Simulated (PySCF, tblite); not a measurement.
# C13H10IO+: electronic excitations, NMR shifts, part 2 of 2

tblite 0.8.0 and PySCF 2.14.0. Atoms count from 0. Earlier steps stand in the parts before.

### Step 4. NMR shifts: GIAO KT3/pcSseg-1 I:def2-SVP

What the job is given:

```
{"job": {"kind": "nmr", "xc": "KT3", "basis": {"default": "pcSseg-1", "I": "def2-SVP"}, "pop": false}, "charge": 1, "multiplicity": 1}
O      4.728410    -0.250552     2.351384
C      4.159454     0.697629     1.894331
C      3.110196     0.597258     0.841799
C      2.480092     1.733601     0.342781
C      1.514303     1.620832    -0.644191
C      1.196201     0.354622    -1.102126
I     -0.329814     0.158898    -2.629016
C     -1.952464    -0.305253    -1.257866
C     -2.809385     0.712141    -0.884986
C     -3.836218     0.402937    -0.005454
C     -3.986133    -0.889512     0.471179
C     -3.112338    -1.888187     0.071505
C     -2.078886    -1.605828    -0.808871
C      1.807470    -0.796388    -0.635486
C      2.769016    -0.662259     0.349861
H      4.370617     1.730275     2.221612
H      2.745461     2.710750     0.717589
H      1.032824     2.501598    -1.038783
H     -2.698985     1.714351    -1.267779
H     -4.519060     1.181289     0.296581
H     -4.791512    -1.122329     1.150270
H     -3.231980    -2.896995     0.433933
H     -1.407328    -2.385480    -1.131997
H      1.555891    -1.769676    -1.027353
H      3.277608    -1.529235     0.747414
```

With the program's defaults for keys left out, this is: GIAO KT3/pcSseg-1 I:def2-SVP NMR shielding, scalar relativity only through core potentials, gas phase.

Log:

```text
start: PBE on a coarse grid of 98068 points
cycle   1  E = -865.3699788661  dE = -2.095e+01  |g| = 4.840e+00  |ddm| = 1.229e+01
cycle   2  E = -604.8280558999  dE =  2.605e+02  |g| = 1.849e+01  |ddm| = 9.830e+01
cycle   3  E = -860.1031838473  dE = -2.553e+02  |g| = 4.683e+00  |ddm| = 9.808e+01
cycle   4  E = -827.6083430599  dE =  3.249e+01  |g| = 7.939e+00  |ddm| = 4.433e+01
cycle   5  E = -869.2216752393  dE = -4.161e+01  |g| = 3.250e+00  |ddm| = 4.257e+01
cycle   6  E = -867.9855629536  dE =  1.236e+00  |g| = 3.173e+00  |ddm| = 4.630e+00
cycle   7  E = -873.0647268701  dE = -5.079e+00  |g| = 7.640e-01  |ddm| = 5.149e+00
cycle   8  E = -872.8363819957  dE =  2.283e-01  |g| = 1.191e+00  |ddm| = 1.843e+00
cycle   9  E = -873.1979073888  dE = -3.615e-01  |g| = 2.528e-01  |ddm| = 1.237e+00
cycle  10  E = -873.2142547934  dE = -1.635e-02  |g| = 1.279e-01  |ddm| = 3.907e-01
cycle  11  E = -873.2173350148  dE = -3.080e-03  |g| = 8.124e-02  |ddm| = 1.680e-01
cycle  12  E = -873.2188336900  dE = -1.499e-03  |g| = 4.011e-02  |ddm| = 1.202e-01
cycle  13  E = -873.2191159799  dE = -2.823e-04  |g| = 2.078e-02  |ddm| = 6.367e-02
cycle  14  E = -873.2192318230  dE = -1.158e-04  |g| = 4.440e-03  |ddm| = 2.699e-02
final grid: 206144 points
cycle  15  E = -885.0158945688  dE = -3.322e-02  |g| = 1.666e-01  |ddm| = 9.969e-01
cycle  16  E = -884.9899512535  dE =  2.594e-02  |g| = 3.859e-01  |ddm| = 6.457e-01
cycle  17  E = -885.0192800024  dE = -2.933e-02  |g| = 7.900e-02  |ddm| = 5.218e-01
cycle  18  E = -885.0205487659  dE = -1.269e-03  |g| = 1.568e-02  |ddm| = 1.085e-01
cycle  19  E = -885.0206261047  dE = -7.734e-05  |g| = 6.085e-03  |ddm| = 2.880e-02
cycle  20  E = -885.0206364443  dE = -1.034e-05  |g| = 2.099e-03  |ddm| = 9.522e-03
cycle  21  E = -885.0206365240  dE = -7.967e-08  |g| = 7.369e-04  |ddm| = 3.467e-03
cycle  22  E = -885.0206360980  dE =  4.260e-07  |g| = 2.199e-04  |ddm| = 9.709e-04
cycle  23  E = -885.0206373766  dE = -1.279e-06  |g| = 8.338e-05  |ddm| = 2.850e-04
converged SCF energy = -885.0206373766

GIAO shielding tensors (ppm)
atom      isotropic    diamagn.    paramagn.     s11        s22        s33       span
  0 O     -321.500     398.492    -719.993   -924.679   -402.694    362.871   1287.550
  1 C        8.430     237.558    -229.129    -72.309     13.128     84.470    156.779
  2 C       53.263     262.956    -209.693    -37.040     28.715    168.113    205.153
  3 C       53.393     251.758    -198.365    -31.097     27.395    163.880    194.977
  4 C       55.751     252.639    -196.888    -29.540     51.431    145.363    174.902
  5 C       41.079     266.759    -225.679    -18.510     65.760     75.987     94.497
  6 I          nan         nan         nan        nan        nan        nan        nan
  7 C       42.497     265.058    -222.561    -13.859     63.255     78.096     91.954
  8 C       56.761     251.562    -194.801    -25.590     53.129    142.745    168.335
  9 C       53.639     252.706    -199.067    -39.170     39.821    160.264    199.434
 10 C       54.033     251.575    -197.543    -48.110     32.070    178.139    226.249
 11 C       53.039     252.775    -199.735    -41.129     39.939    160.308    201.437
 12 C       57.429     252.234    -194.805    -24.514     53.374    143.427    167.941
 13 C       56.353     253.694    -197.341    -25.516     51.538    143.037    168.554
 14 C       55.345     255.023    -199.678    -33.483     29.244    170.274    203.757
 15 H       21.708      24.597      -2.889     18.956     21.599     24.570      5.614
 16 H       23.831      32.769      -8.938     20.592     24.256     26.646      6.054
 17 H       23.872      33.405      -9.533     18.751     22.524     30.342     11.591
 18 H       24.119      32.941      -8.821     18.987     22.870     30.501     11.515
 19 H       23.869      28.869      -5.000     20.116     24.393     27.098      6.982
 20 H       23.769      27.856      -4.087     20.450     24.825     26.033      5.583
 21 H       23.827      29.944      -6.117     20.114     24.153     27.215      7.100
 22 H       24.122      33.714      -9.592     19.081     22.738     30.547     11.466
 23 H       23.911      34.372     -10.461     18.697     22.669     30.365     11.668
 24 H       23.148      33.597     -10.449     18.596     23.607     27.240      8.644
```

It took 55 s on 1 thread of Arm Neoverse N1, shared host; peak memory 0.63 GiB.

The references, computed at this level on geometries of the same kind, shield at (ppm): 1H TMS 31.76, 13C TMS 184.7, 17O H2O 330.8. Their shielding less the atom's gives the shift. The references are single molecules in the gas phase, so shifts against H2O, NH3, PH3, H3PO4 or CFCl3 are not on the usual liquid scales and can be off by tens of ppm. Atoms listed in one row are averaged.

```
   atoms                              environment  σ (ppm)  δ (ppm)
      C1                 aldehyde carbonyl carbon      8.4    176.3
      C5              substituted aromatic carbon     41.1    143.6
      C7              substituted aromatic carbon     42.5    142.2
      C2              substituted aromatic carbon     53.3    131.5
 C9, C11                              aromatic CH     53.3    131.4
     C10                              aromatic CH     54.0    130.7
 C3, C14                              aromatic CH     54.4    130.4
 C4, C13                              aromatic CH     56.1    128.7
 C8, C12                              aromatic CH     57.1    127.6
     H15  hydrogen on an aldehyde carbonyl carbon    21.71    10.05
H16, H24               hydrogen on an aromatic CH    23.49     8.27
     H20               hydrogen on an aromatic CH    23.77     7.99
H19, H21               hydrogen on an aromatic CH    23.85     7.91
H17, H23               hydrogen on an aromatic CH    23.89     7.87
H18, H22               hydrogen on an aromatic CH    24.12     7.64
      O0                          aldehyde oxygen   -321.5    652.3
```

Atoms past Kr carry core potentials, so their printed shieldings have no meaning and are left out of the table.

Ring of atoms C2, C3, C4, C5, C13, C14: NICS(0) -9.5, NICS(1) -10.9, NICS(1)zz -25.4 ppm (means of both faces).

Ring of atoms C7, C8, C9, C10, C11, C12: NICS(0) -10.0, NICS(1) -11.1, NICS(1)zz -27.0 ppm (means of both faces).

### Step 5. Results

What follows sums up all 2 parts.

```
                                                                       quantity                                                              value
                                                 lowest singlet (PBE0/def2-SVP)                                        3.23 eV (384 nm), f = 0.000
                                       brightest single state of those computed                                        state 6, 4.30 eV, f = 0.018
                                                                 lowest triplet                                                            2.76 eV
                                              vertical ionisation energy (ΔSCF)                                                           12.57 eV
13C shifts against TMS (KT3/def2-SVP+pcSseg-1, means over atoms taken as alike)  176.3, 143.6, 142.2, 131.5, 131.4, 130.7, 130.4, 128.7, 127.6 ppm
 1H shifts against TMS (KT3/def2-SVP+pcSseg-1, means over atoms taken as alike)                            10.05, 8.27, 7.99, 7.91, 7.87, 7.64 ppm
                                 17O shifts against H2O (KT3/def2-SVP+pcSseg-1)                                                          652.3 ppm
```

What this shows: The first singlet state (HOMO→LUMO 0.47, HOMO→LUMO+2 0.26) lies at 3.23 eV and is dark; of the 6 states computed, the strongest absorption comes from state 6 at 4.30 eV (the last computed, so partners may be missing). The lowest triplet lies 0.47 eV below the lowest singlet. Spin-orbit coupling, left out, mixes singlets and triplets in elements this heavy. The orbital energy would give 10.59 eV for ionisation, ΔSCF gives 12.57 eV. By nearest atom (PBE0/def2-SVP), the HOMO sits on O0 67 %; H15 14 % and the LUMO on I6 44 %; C5, C7 about 17 % each. C5, C7 stand next to heavy halogen, whose spin-orbit shielding this run leaves out, so the computed shift lies too far downfield, most of all for carbon beside Br or I. At KT3/def2-SVP+pcSseg-1: The largest span, 1288 ppm, is at O0, where the paramagnetic term is -720 ppm. NICS(1)zz of -25 ppm above the planar ring from C2 marks a diatropic (aromatic) ring current. NICS(1)zz of -27 ppm above the planar ring from C7 marks a diatropic (aromatic) ring current.
